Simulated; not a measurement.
# BeB2N: a trial structure relaxed, part 2 of 3

The task: take a trial cell of BeB2N to zero force and stress.

DFT PBE, scalar-relativistic, plane waves, PAW. The steps go on from the part before.

**4. Rough relaxation on the coarse mesh**

The input, input.yaml:

```yaml
crystal:
  lattice:
    - [1.68095595, 0.97050037, 3.32630098]
    - [-1.68095595, 0.97050037, 3.32630098]
    - [0.0, -1.94100074, 3.32630098]
  atoms:
    - { symbol: Be, position: [0.83422764, 0.83422764, 0.83422764] }
    - { symbol: B, position: [0.28733659, 0.28733659, 0.28733659] }
    - { symbol: B, position: [0.49699899, 0.49699899, 0.49699899] }
    - { symbol: "N", position: [0.05805874, 0.05805874, 0.05805874] }
basis:
  ecutwfc: 420
kpoints:
  mp_grid: { grid: [6, 6, 6] }
hamiltonian:
  xc: pbe
scf:
  occupations: { method: gaussian, width: 0.1 }
  lower_state_search: "off"
output:
  forces: true
  stress: true
  eigenvalues: true
relax:
  adjacent_minimum: "off"
  f_tol: 0.04
  max_steps: 70
  cell: { stress_tol: 0.4 }
```

Run with:

```bash
> dft run input.yaml --threads 1 --pin off --max-ram 2560MiB --backend cpu --events-out ev --progress --plain --runs-dir out
```

Standard output:

```text
Warning: RAYON_NUM_THREADS=1 ignored (pool sized by the plan → 1); use --threads N
Engine: dft, aarch64-unknown-linux-gnu
Pseudopotentials: kind: paw
Pseudopotential: Be, paw, valence charge 2, recommended cutoff 420 eV (normal), Be.paw
Pseudopotential: B, paw, valence charge 3, recommended cutoff 420 eV (normal), B.paw
Pseudopotential: N, paw, valence charge 5, recommended cutoff 420 eV (normal), N.paw
Functional definition: PBE
  parameter kappa = 0.804
  parameter beta = 0.06672455060314922
  exchange = pbe_x(kappa = kappa, mu = beta*pi^2/3)
  correlation = pbe_c(beta = beta)
Crystal: 4 atoms, lattice volume = 32.559 Å³
Basis set: ecut = 420 eV, 635 PW (Γ), exchange–correlation on 54×54×54 points (8 copies of the dense FFT grid, shifted against one another)
Bands: 11, of which v1, the nominal top of the filled ones, is band 7 counted from 1 (6 counted from 0)
Symmetry: 6 space group operations
Space group: R3m (ITA 160), of the structure as read, at distance tolerance 3.2e-5 Å
k-points: 32 of 216 (time reversal used)
Non-local potential: Be, projectors of the file, l = 0: 2, l = 1: 2, l = 2: 1
Non-local potential: B, projectors of the file, l = 0: 2, l = 1: 2, l = 2: 1
Non-local potential: N, projectors of the file, l = 0: 2, l = 1: 2, l = 2: 1
PAW form: soft (Blöchl's): semilocal exchange-correlation on the pseudo side does not see the compensation charge
PAW one-centre angular grid: Be, 110 points (default); XC on 64 Gauss nodes
PAW one-centre angular grid: B, 110 points (default); XC on 64 Gauss nodes
PAW one-centre angular grid: N, 110 points (default); XC on 64 Gauss nodes
Initial density: superposition of atomic densities (neutral atoms: chi_scale 0, normalization atom), corrected by the library's trained network
Initial wavefunctions: pseudopotential atomic-orbital guess
Functional: x = pbe(κ = 0.804, μ = 0.2195149727645171), c = pbe(β = 0.06672455060314922)
SCF iter   1: F=—  HF=-781.278172 eV  |F-HF|=—  |Δ(HF+E_count)|=         —  Δρ=8.29e-3  dr2=2.57e-2  ethr=1.77e-3  ⟨swp⟩=5.2  Hψ=2224  notcnv=0
preconditioner: auto → none  [metal: Δε(μ)=0.042 eV  Ē_g=9.702 eV  σ=0.100 eV  W_gap=0.23  n_scr=8 (ndim 8)  ℏωp=23.5 eV  f_vac=0.000  D(μ)=1.82/eV (n_scr^D=14)  sad-step TF]
SCF iter   2: F=—  HF=-781.274013 eV  |F-HF|=—  |Δ(HF+E_count)|=   4.16e-3  Δρ=5.07e-3  dr2=1.09e-2  ethr=1.98e-4  ⟨swp⟩=1.0  Hψ=608  notcnv=0
SCF iter   3: F=—  HF=-781.271810 eV  |F-HF|=—  |Δ(HF+E_count)|=   2.20e-3  Δρ=9.15e-4  dr2=4.27e-4  ethr=8.38e-5  ⟨swp⟩=2.2  Hψ=535  notcnv=0
SCF iter   4: F=—  HF=-781.271697 eV  |F-HF|=—  |Δ(HF+E_count)|=   1.13e-4  Δρ=2.85e-4  dr2=9.77e-6  ethr=3.29e-6  ⟨swp⟩=2.6  Hψ=520  notcnv=0
SCF iter   5: F=—  HF=-781.271697 eV  |F-HF|=—  |Δ(HF+E_count)|=   5.70e-7  Δρ=6.85e-5  dr2=2.40e-6  ethr=7.51e-8  ⟨swp⟩=2.4  Hψ=532  notcnv=0
SCF iter   6: F=—  HF=-781.271697 eV  |F-HF|=—  |Δ(HF+E_count)|=   5.41e-7  Δρ=2.35e-5  dr2=2.95e-7  ethr=1.85e-8  ⟨swp⟩=1.9  Hψ=476  notcnv=0
SCF iter   7: F=-781.271696 eV  HF=-781.271696 eV  |F-HF|=1.21e-9  |Δ(HF+E_count)|=   6.33e-8  Δρ=2.31e-6  dr2=2.02e-9  ethr=7.69e-10  ⟨swp⟩=4.5  Hψ=1144  notcnv=0
SCF 1 converged in 7 iterations: F = -781.271696 eV  dr2 = 2.02e-9
relax step   1: F+E_penalty+E_count = -781.27169649 eV  Δ(F+E_penalty+E_count) = +0.000e0 eV  max|allowed force component| = 1.346e0 eV/Å  Δτ_max = 0.0000 Å  P = -12.343 GPa  Ω = 32.559 Å³  (7 SCF iters, dr2 threshold 1.00e-7 eV, accepted)
Crystal: 4 atoms, lattice volume = 30.463 Å³
Basis set: ecut = 420 eV, 593 PW (Γ), exchange–correlation on 54×54×54 points (8 copies of the dense FFT grid, shifted against one another)
Initial density: handed on by an earlier stage of this run
Initial wavefunctions: those handed on with the density
iter 1 solved again at ethr=4.02e-4 eV; its pass at ethr=3.10e-3 eV (dr2=5.23e-2 eV) is discarded
SCF iter   1: F=—  HF=-781.641005 eV  |F-HF|=—  |Δ(HF+E_count)|=         —  Δρ=1.14e-2  dr2=5.15e-2  ethr=4.02e-4  ⟨swp⟩=1.0  Hψ=2719  notcnv=0
preconditioner: auto → none  [metal: Δε(μ)=0.035 eV  Ē_g=10.198 eV  σ=0.100 eV  W_gap=0.20  n_scr=8 (ndim 8)  ℏωp=24.3 eV  f_vac=0.000  D(μ)=1.48/eV (n_scr^D=14)]
SCF iter   2: F=—  HF=-781.624873 eV  |F-HF|=—  |Δ(HF+E_count)|=   1.61e-2  Δρ=3.93e-3  dr2=5.12e-3  ethr=3.96e-4  ⟨swp⟩=2.1  Hψ=543  notcnv=0
SCF iter   3: F=—  HF=-781.623597 eV  |F-HF|=—  |Δ(HF+E_count)|=   1.28e-3  Δρ=8.60e-4  dr2=1.98e-4  ethr=3.94e-5  ⟨swp⟩=2.0  Hψ=491  notcnv=0
SCF iter   4: F=—  HF=-781.623568 eV  |F-HF|=—  |Δ(HF+E_count)|=   2.90e-5  Δρ=1.37e-4  dr2=2.70e-6  ethr=1.52e-6  ⟨swp⟩=2.1  Hψ=519  notcnv=0
iter 5 did not close the SCF: its close was put off for the readings that it lacked (scf_convergence_deferred on its scf_iter line)
SCF iter   5: F=-781.623569 eV  HF=-781.623569 eV  |F-HF|=2.04e-8  |Δ(HF+E_count)|=   1.41e-6  Δρ=2.72e-5  dr2=1.47e-7  ethr=2.08e-8  ⟨swp⟩=2.2  Hψ=566  notcnv=0
SCF iter   6: F=-781.623569 eV  HF=-781.623569 eV  |F-HF|=1.28e-9  |Δ(HF+E_count)|=   2.52e-8  Δρ=5.35e-6  dr2=6.20e-9  ethr=1.13e-9  ⟨swp⟩=2.0  Hψ=1226  notcnv=0
SCF 2 converged in 6 iterations: F = -781.623569 eV  dr2 = 6.20e-9
relax step   2: F+E_penalty+E_count = -781.62356941 eV  Δ(F+E_penalty+E_count) = -3.519e-1 eV  max|allowed force component| = 1.465e0 eV/Å  Δτ_max = 0.0774 Å  P = -5.514 GPa  Ω = 30.463 Å³  energy of the carried Pulay correction = +5.404e-3 eV  (6 SCF iters, dr2 threshold 4.00e-7 eV, accepted)
Crystal: 4 atoms, lattice volume = 28.675 Å³
Basis set: ecut = 420 eV, 569 PW (Γ), exchange–correlation on 54×54×54 points (8 copies of the dense FFT grid, shifted against one another)
SCF iter   1: F=—  HF=-782.221856 eV  |F-HF|=—  |Δ(HF+E_count)|=         —  Δρ=4.95e-2  dr2=6.51e-1  ethr=3.10e-3  ⟨swp⟩=5.4  Hψ=2346  notcnv=0
preconditioner: auto → none  [metal: Δε(μ)=0.019 eV  Ē_g=10.877 eV  σ=0.100 eV  W_gap=0.11  n_scr=8 (ndim 8)  ℏωp=25.0 eV  f_vac=0.000  D(μ)=2.06/eV (n_scr^D=20)]
SCF iter   2: F=—  HF=-782.031101 eV  |F-HF|=—  |Δ(HF+E_count)|=   1.91e-1  Δρ=1.43e-2  dr2=4.03e-2  ethr=3.10e-3  ⟨swp⟩=3.0  Hψ=925  notcnv=0  defer=10
SCF iter   3: F=—  HF=-782.022291 eV  |F-HF|=—  |Δ(HF+E_count)|=   8.81e-3  Δρ=3.24e-3  dr2=2.13e-3  ethr=3.10e-4  ⟨swp⟩=1.6  Hψ=445  notcnv=0  defer=10
SCF iter   4: F=—  HF=-782.022129 eV  |F-HF|=—  |Δ(HF+E_count)|=   1.62e-4  Δρ=5.56e-4  dr2=4.18e-5  ethr=1.64e-5  ⟨swp⟩=2.1  Hψ=503  notcnv=0  defer=10
SCF iter   5: F=—  HF=-782.022146 eV  |F-HF|=—  |Δ(HF+E_count)|=   1.70e-5  Δρ=1.06e-4  dr2=1.85e-6  ethr=3.22e-7  ⟨swp⟩=2.1  Hψ=541  notcnv=0  defer=10
SCF iter   6: F=-782.022146 eV  HF=-782.022146 eV  |F-HF|=3.52e-8  |Δ(HF+E_count)|=   8.67e-8  Δρ=1.48e-5  dr2=2.35e-8  ethr=3.08e-9  ⟨swp⟩=6.0  Hψ=1744  notcnv=0
SCF 3 converged in 6 iterations: F = -782.022146 eV  dr2 = 2.35e-8
relax step   3: F+E_penalty+E_count = -782.02214602 eV  Δ(F+E_penalty+E_count) = -3.986e-1 eV  max|allowed force component| = 2.492e-1 eV/Å  Δτ_max = 0.1950 Å  P = +8.407 GPa  Ω = 28.675 Å³  energy of the carried Pulay correction = +1.031e-2 eV  (6 SCF iters, dr2 threshold 4.00e-7 eV, accepted)
[... from here on, the SCF cycles and remarks between the steps are left out ...]
relax step   4: F+E_penalty+E_count = -782.43400328 eV  Δ(F+E_penalty+E_count) = -4.119e-1 eV  max|allowed force component| = 9.407e-1 eV/Å  Δτ_max = 0.0751 Å  P = +6.568 GPa  Ω = 28.922 Å³  energy of the carried Pulay correction = +9.616e-3 eV  (6 SCF iters, dr2 threshold 4.00e-7 eV, accepted)
relax step   5: F+E_penalty+E_count = -782.88905589 eV  Δ(F+E_penalty+E_count) = -4.551e-1 eV  max|allowed force component| = 5.009e-1 eV/Å  Δτ_max = 0.0233 Å  P = +3.511 GPa  Ω = 28.893 Å³  energy of the carried Pulay correction = +9.695e-3 eV  (6 SCF iters, dr2 threshold 4.00e-7 eV, accepted)
relax step   6: F+E_penalty+E_count = -783.20072705 eV  Δ(F+E_penalty+E_count) = -3.117e-1 eV  max|allowed force component| = 7.256e-1 eV/Å  Δτ_max = 0.0772 Å  P = +6.509 GPa  Ω = 28.629 Å³  energy of the carried Pulay correction = +1.044e-2 eV  (6 SCF iters, dr2 threshold 4.00e-7 eV, accepted)
relax step   7: F+E_penalty+E_count = -783.28131875 eV  Δ(F+E_penalty+E_count) = -8.059e-2 eV  max|allowed force component| = 1.172e0 eV/Å  Δτ_max = 0.0554 Å  P = -0.452 GPa  Ω = 28.955 Å³  energy of the carried Pulay correction = +9.522e-3 eV  (6 SCF iters, dr2 threshold 4.00e-7 eV, accepted)
relax step   8: F+E_penalty+E_count = -783.40824034 eV  Δ(F+E_penalty+E_count) = -1.269e-1 eV  max|allowed force component| = 7.223e-1 eV/Å  Δτ_max = 0.0532 Å  P = +0.367 GPa  Ω = 28.868 Å³  energy of the carried Pulay correction = +9.766e-3 eV  (6 SCF iters, dr2 threshold 4.00e-7 eV, accepted)
relax step   9: F+E_penalty+E_count = -783.47121882 eV  Δ(F+E_penalty+E_count) = -6.298e-2 eV  max|allowed force component| = 5.155e0 eV/Å  Δτ_max = 0.1967 Å  P = +14.957 GPa  Ω = 27.987 Å³  energy of the carried Pulay correction = +1.227e-2 eV  (6 SCF iters, dr2 threshold 4.00e-7 eV, accepted)
relax step  10: F+E_penalty+E_count = -784.21336270 eV  Δ(F+E_penalty+E_count) = -7.421e-1 eV  max|allowed force component| = 4.343e0 eV/Å  Δτ_max = 0.1240 Å  P = +11.312 GPa  Ω = 28.425 Å³  energy of the carried Pulay correction = +1.102e-2 eV  (6 SCF iters, dr2 threshold 4.00e-7 eV, accepted)
relax step  11: F+E_penalty+E_count = -785.31332474 eV  Δ(F+E_penalty+E_count) = -1.100e0 eV  max|allowed force component| = 2.759e0 eV/Å  Δτ_max = 0.1993 Å  P = +18.692 GPa  Ω = 28.023 Å³  energy of the carried Pulay correction = +1.217e-2 eV  (7 SCF iters, dr2 threshold 4.00e-7 eV, accepted)
relax step  12: F+E_penalty+E_count = -786.52669737 eV  Δ(F+E_penalty+E_count) = -1.213e0 eV  max|allowed force component| = 4.088e0 eV/Å  Δτ_max = 0.1422 Å  P = +23.377 GPa  Ω = 28.100 Å³  energy of the carried Pulay correction = +1.195e-2 eV  (7 SCF iters, dr2 threshold 4.00e-7 eV, accepted)
relax step  13: F+E_penalty+E_count = -787.19067198 eV  Δ(F+E_penalty+E_count) = -6.640e-1 eV  max|allowed force component| = 2.559e0 eV/Å  Δτ_max = 0.0946 Å  P = +12.055 GPa  Ω = 28.307 Å³  energy of the carried Pulay correction = +1.136e-2 eV  (7 SCF iters, dr2 threshold 4.00e-7 eV, accepted)
relax step  14: F+E_penalty+E_count = -787.66929868 eV  Δ(F+E_penalty+E_count) = -4.786e-1 eV  max|allowed force component| = 1.920e0 eV/Å  Δτ_max = 0.0683 Å  P = +9.443 GPa  Ω = 28.580 Å³  energy of the carried Pulay correction = +1.058e-2 eV  (6 SCF iters, dr2 threshold 4.00e-7 eV, accepted)
relax step  15: F+E_penalty+E_count = -788.03154964 eV  Δ(F+E_penalty+E_count) = -3.623e-1 eV  max|allowed force component| = 8.558e-1 eV/Å  Δτ_max = 0.0422 Å  P = +3.732 GPa  Ω = 28.604 Å³  energy of the carried Pulay correction = +1.051e-2 eV  (6 SCF iters, dr2 threshold 4.00e-7 eV, accepted)
relax step  16: F+E_penalty+E_count = -788.20499037 eV  Δ(F+E_penalty+E_count) = -1.734e-1 eV  max|allowed force component| = 3.832e-1 eV/Å  Δτ_max = 0.0202 Å  P = +3.880 GPa  Ω = 27.955 Å³  energy of the carried Pulay correction = +1.237e-2 eV  (6 SCF iters, dr2 threshold 4.00e-7 eV, accepted)
relax step  17: F+E_penalty+E_count = -788.21271911 eV  Δ(F+E_penalty+E_count) = -7.729e-3 eV  max|allowed force component| = 5.865e-2 eV/Å  Δτ_max = 0.0059 Å  P = -1.386 GPa  Ω = 28.411 Å³  energy of the carried Pulay correction = +1.106e-2 eV  (6 SCF iters, dr2 threshold 4.00e-7 eV, accepted)
relax step  18: F+E_penalty+E_count = -788.21400109 eV  Δ(F+E_penalty+E_count) = -1.282e-3 eV  max|allowed force component| = 1.488e-2 eV/Å  Δτ_max = 0.0004 Å  P = +0.057 GPa  Ω = 28.280 Å³  energy of the carried Pulay correction = +1.143e-2 eV  (6 SCF iters, dr2 threshold 4.00e-7 eV, accepted)
relax step  19: F+E_penalty+E_count = -788.86998818 eV  Δ(F+E_penalty+E_count) = -6.560e-1 eV  max|allowed force component| = 6.024e-1 eV/Å  Δτ_max = 0.0000 Å  P = +11.380 GPa  Ω = 28.280 Å³  stress off target by 3.08e1 GPa  SCF on the basis re-selected at this cell (its energy is not comparable with the rows above)  (7 SCF iters)
relax step  20: F+E_penalty+E_count = -789.01731976 eV  Δ(F+E_penalty+E_count) = -1.473e-1 eV  max|allowed force component| = 2.458e-1 eV/Å  Δτ_max = 0.0209 Å  P = +4.112 GPa  Ω = 29.032 Å³  energy of the carried Pulay correction = -2.515e-3 eV  (6 SCF iters, dr2 threshold 4.00e-7 eV, accepted)
relax step  21: F+E_penalty+E_count = -789.06511670 eV  Δ(F+E_penalty+E_count) = -4.780e-2 eV  max|allowed force component| = 2.228e-1 eV/Å  Δτ_max = 0.0190 Å  P = -0.314 GPa  Ω = 29.484 Å³  energy of the carried Pulay correction = -4.113e-3 eV  (6 SCF iters, dr2 threshold 4.00e-7 eV, accepted)
relax step  22: F+E_penalty+E_count = -789.06664553 eV  Δ(F+E_penalty+E_count) = -1.529e-3 eV  max|allowed force component| = 1.228e-1 eV/Å  Δτ_max = 0.0082 Å  P = +0.351 GPa  Ω = 29.347 Å³  energy of the carried Pulay correction = -3.737e-3 eV  (6 SCF iters, dr2 threshold 4.00e-7 eV, accepted)
relax step  23: F+E_penalty+E_count = -789.06718303 eV  Δ(F+E_penalty+E_count) = -5.375e-4 eV  max|allowed force component| = 3.081e-2 eV/Å  Δτ_max = 0.0030 Å  P = +0.081 GPa  Ω = 29.394 Å³  energy of the carried Pulay correction = -3.861e-3 eV  (6 SCF iters, dr2 threshold 4.00e-7 eV, accepted)
relax step  24: F+E_penalty+E_count = -789.07494224 eV  Δ(F+E_penalty+E_count) = -7.759e-3 eV  max|allowed force component| = 2.874e-2 eV/Å  Δτ_max = 0.0000 Å  P = +0.389 GPa  Ω = 29.394 Å³  stress off target by 1.05e0 GPa  SCF on the basis re-selected at this cell (its energy is not comparable with the rows above)  (6 SCF iters)
relax step  25: F+E_penalty+E_count = -789.07503327 eV  Δ(F+E_penalty+E_count) = -9.104e-5 eV  max|allowed force component| = 1.424e-2 eV/Å  Δτ_max = 0.0016 Å  P = +0.035 GPa  Ω = 29.438 Å³  energy of the carried Pulay correction = -1.377e-4 eV  (6 SCF iters, dr2 threshold 4.00e-7 eV, accepted)
iter 1 solved again at ethr=3.36e-7 eV; its pass at ethr=3.10e-3 eV (dr2=4.36e-5 eV) is discarded
SCF iter   1: F=—  HF=-789.075175 eV  |F-HF|=—  |Δ(HF+E_count)|=         —  Δρ=1.73e-5  dr2=8.60e-9  ethr=3.36e-7  ⟨swp⟩=2.8  Hψ=3156  notcnv=0
eigensolver tolerance schedule: the retry pair's looser diagonalisation over-reported the residual by 5072.36 of it (diagonalisation noise at 1.22 of the residual, at the tolerance the schedule requests for it); recorded, not acted on — ethr = c·dr2/N_el stays at c = 1.0e-1
preconditioner: auto → none  [insulator: Δε(μ)=0.184 eV  Ē_g=13.138 eV  σ=0.100 eV  W_gap=0.79  n_scr=4 (ndim 8)  ℏωp=24.7 eV  f_vac=0.000  D(μ)=0.43/eV (n_scr^D=2)  ε∞_Penn≈4.5]
SCF iter   2: F=—  HF=-789.075204 eV  |F-HF|=—  |Δ(HF+E_count)|=   2.88e-5  Δρ=8.79e-6  dr2=2.20e-9  ethr=6.61e-11  ⟨swp⟩=2.9  Hψ=648  notcnv=0
iter 3 did not close the SCF: its close was put off for the readings that it lacked (scf_convergence_deferred on its scf_iter line)
SCF iter   3: F=-789.075204 eV  HF=-789.075204 eV  |F-HF|=7.00e-11  |Δ(HF+E_count)|=   2.32e-8  Δρ=1.33e-6  dr2=4.01e-10  ethr=1.69e-11  ⟨swp⟩=2.0  Hψ=557  notcnv=0
iter 4 did not close the SCF: its close was put off for the readings that it lacked (scf_convergence_deferred on its scf_iter line)
SCF iter   4: F=-789.075204 eV  HF=-789.075204 eV  |F-HF|=1.57e-11  |Δ(HF+E_count)|=  2.88e-10  Δρ=3.82e-7  dr2=4.51e-11  ethr=3.09e-12  ⟨swp⟩=2.2  Hψ=467  notcnv=0
iter 5 did not close the SCF: its close was put off for the readings that it lacked (scf_convergence_deferred on its scf_iter line)
SCF iter   5: F=-789.075204 eV  HF=-789.075204 eV  |F-HF|=1.02e-12  |Δ(HF+E_count)|=  6.37e-12  Δρ=1.62e-7  dr2=5.60e-12  ethr=1.00e-12  ⟨swp⟩=1.1  Hψ=360  notcnv=0
SCF iter   6: F=-789.075204 eV  HF=-789.075204 eV  |F-HF|=0.00e0  |Δ(HF+E_count)|=  9.09e-13  Δρ=3.16e-8  dr2=1.41e-13  ethr=1.00e-12  ⟨swp⟩=1.2  Hψ=838  notcnv=0
SCF 26 converged in 6 iterations: F = -789.075204 eV  dr2 = 1.41e-13
relax step  26: F+E_penalty+E_count = -789.07520383 eV  Δ(F+E_penalty+E_count) = -1.706e-4 eV  max|allowed force component| = 1.429e-2 eV/Å  Δτ_max = 0.0000 Å  P = +0.037 GPa  Ω = 29.438 Å³  stress off target by 5.51e-2 GPa  SCF on the basis re-selected at this cell (its energy is not comparable with the rows above)  (6 SCF iters)
basis re-selected at this cell: Δ(F+E_penalty+E_count) = -1.706e-4 eV, ΔP = +0.002 GPa vs the last step (what re-selecting the basis moved, of the pressure what is left beyond the Pulay correction that the steps carried, after the strain that the cell walked since its last selection, with what the two solves' SCF thresholds leave and, on support functions, any second-order correction that the steps lacked; it is no measure of the basis error at this ecutwfc). This SCF's stress stands 5.51e-2 GPa from its target on what of the cell is left free (relax.cell.stress_tol is 4.00e-1 GPa) and its largest allowed force component is 1.43e-2 eV/Å (relax.f_tol is 4.00e-2 eV/Å): within both
SCF converged after 6 iterations
Free energy (F): -789.075204 eV
Harris-Foulkes:  -789.075204 eV  (|F-HF|=0.00e0)
Internal energy: -789.073061 eV  (E = F + TS)
E sigma→0 (E₀):  -789.074133 eV
Entropy (-TS):   -0.002142 eV (-0.536 meV/atom)
Fermi energy:    7.928961 eV
--- Per-component energies (eV) ---
  E_band       = 24.770676
  E_kinetic    = 248.590800
  E_local      = -356.496285  (includes V_loc(G=0)·N_el)
  E_nonlocal   = 74.780283
  E_hartree    = 128.481800
  E_xc         = -143.384163
  E_vxc        = -172.566538  (∫ρ·V_xc dr)
  E_paw        = -344.549881  (= ΣΔE_a)
  E_vpaw       = -26.501283  (= ΣTr[D̂ρ^β])
  E_aug_tail   = 0.000095  (compensation charges beyond the density's cutoff)
  E_ewald      = -396.495710
  E_smearing   = -0.002142  (= −TS)
  E_closure    = -0.000000  (closes the sum)
  Σ components = -789.075204   (vs F -789.075204, Δ=0.00e0)
--- Forces (eV/Å), atoms counted from 1 ---
  atom   1  Be    -0.00000000     0.00000000    -0.01429016
  atom   2  B      0.00000000    -0.00000000    -0.01189086
  atom   3  B      0.00000000    -0.00000000     0.01368288
  atom   4  N      0.00000000    -0.00000000     0.01250072
  max |Σ_I F_I| component: 2.58e-6 eV/Å
--- Stress (GPa, compression-positive) ---
        0.055114      -0.000000      -0.000000
       -0.000000       0.055114       0.000000
       -0.000000       0.000000      -0.000135
  P = ⅓ Tr σ = 0.0367 GPa (0.367 kbar)
--- Band table (eV; the first three rows and the last of 32) ---
  k-point 0: bands = ["-10.1185", "-2.4951", "-0.3714", "7.5870", "7.5870", "7.6748", "12.5960", "16.6255", "16.6255", "19.1058", "19.1058"]
  k-point 1: bands = ["-9.5390", "-1.8337", "0.3287", "5.2916", "6.7332", "7.8196", "12.4462", "14.4540", "15.5143", "18.2284", "19.8913"]
  k-point 2: bands = ["-7.9600", "0.0074", "1.2674", "2.5328", "5.4254", "7.2495", "8.7688", "13.8629", "13.9593", "16.7933", "18.1233"]
  k-point 31: bands = ["-10.0961", "-3.2302", "1.7007", "4.7429", "7.5896", "7.5896", "15.8266", "16.3879", "16.3879", "19.5178", "19.5767"]
--- Relaxed structure (23 steps of the walk, 23 accepted, 3 SCFs on fresh bases) ---
  F+E_penalty+E_count = -789.07520383 eV   max|allowed force component| = 1.429e-2 eV/Å   (the final SCF, on the basis selected at the relaxed cell)
  cell:  # Å, volume = 29.4385 Å³
    - [1.2574895678840485, 0.7260119405210019, 5.374227076809242]
    - [-1.2574895678840485, 0.7260119405210019, 5.374227076809242]
    - [2.433883841035632e-33, -1.4520238810420028, 5.374227076809242]
  atoms:
    - { symbol: Be, position: [0.8821601926541929, 0.8821601926541929, 0.8821601926541929] }
    - { symbol: B, position: [0.34915210358817733, 0.34915210358817733, 0.3491521035881773] }
    - { symbol: B, position: [0.4604606182241216, 0.4604606182241216, 0.46046061822412165] }
    - { symbol: N, position: [-0.015150954466492257, -0.015150954466492257, -0.015150954466492233] }
```

Wall time 91 s (1 thread of Arm Neoverse N1, shared host); peak memory 0.33 GiB.

Step by step:

```csv
step,energy from step 1 (eV/cell),largest force component (eV/Å),pressure (GPa),volume (Å³)
1,0.0000,1.3457,-12.34,32.56
2,-0.3519,1.4651,-5.51,30.46
3,-0.7505,0.2492,8.41,28.68
4,-1.1623,0.9407,6.57,28.92
5,-1.6174,0.5009,3.51,28.89
6,-1.9290,0.7256,6.51,28.63
7,-2.0096,1.1722,-0.45,28.96
8,-2.1365,0.7223,0.37,28.87
9,-2.1995,5.1555,14.96,27.99
10,-2.9417,4.3426,11.31,28.43
11,-4.0416,2.7591,18.69,28.02
12,-5.2550,4.0884,23.38,28.10
13,-5.9190,2.5592,12.06,28.31
14,-6.3976,1.9199,9.44,28.58
15,-6.7599,0.8558,3.73,28.60
16,-6.9333,0.3832,3.88,27.95
17,-6.9410,0.0586,-1.39,28.41
18,-6.9423,0.0149,0.06,28.28
19,-7.5983,0.6024,11.38,28.28
20,-7.7456,0.2458,4.11,29.03
21,-7.7934,0.2228,-0.31,29.48
22,-7.7949,0.1228,0.35,29.35
23,-7.7955,0.0308,0.08,29.39
24,-7.8032,0.0287,0.39,29.39
25,-7.8033,0.0142,0.03,29.44
26,-7.8035,0.0143,0.04,29.44
```

Step 1 is the start. Steps 19, 24, 26 each repeat the geometry before them on a plane-wave basis chosen anew, so the energy can jump there without any move.

Lengths and angles in the start's conventional setting:

|  | before | after | change |
| --- | --- | --- | --- |
| a (Å) | 3.362 | 2.515 | -25.2 % |
| b (Å) | 3.362 | 2.515 | -25.2 % |
| c (Å) | 9.979 | 16.123 | +61.6 % |
| volume (Å³/atom) | 8.14 | 7.36 | -9.6 % |
| shortest distance (Å) | 1.941 | 1.535 | -20.9 % |
| space group (0.01 Å) | R3m | R3m | same |

The run keeps the 6 symmetry operations of the start, so it could not have lowered the symmetry.

(Part 2 of 3 ends here.)
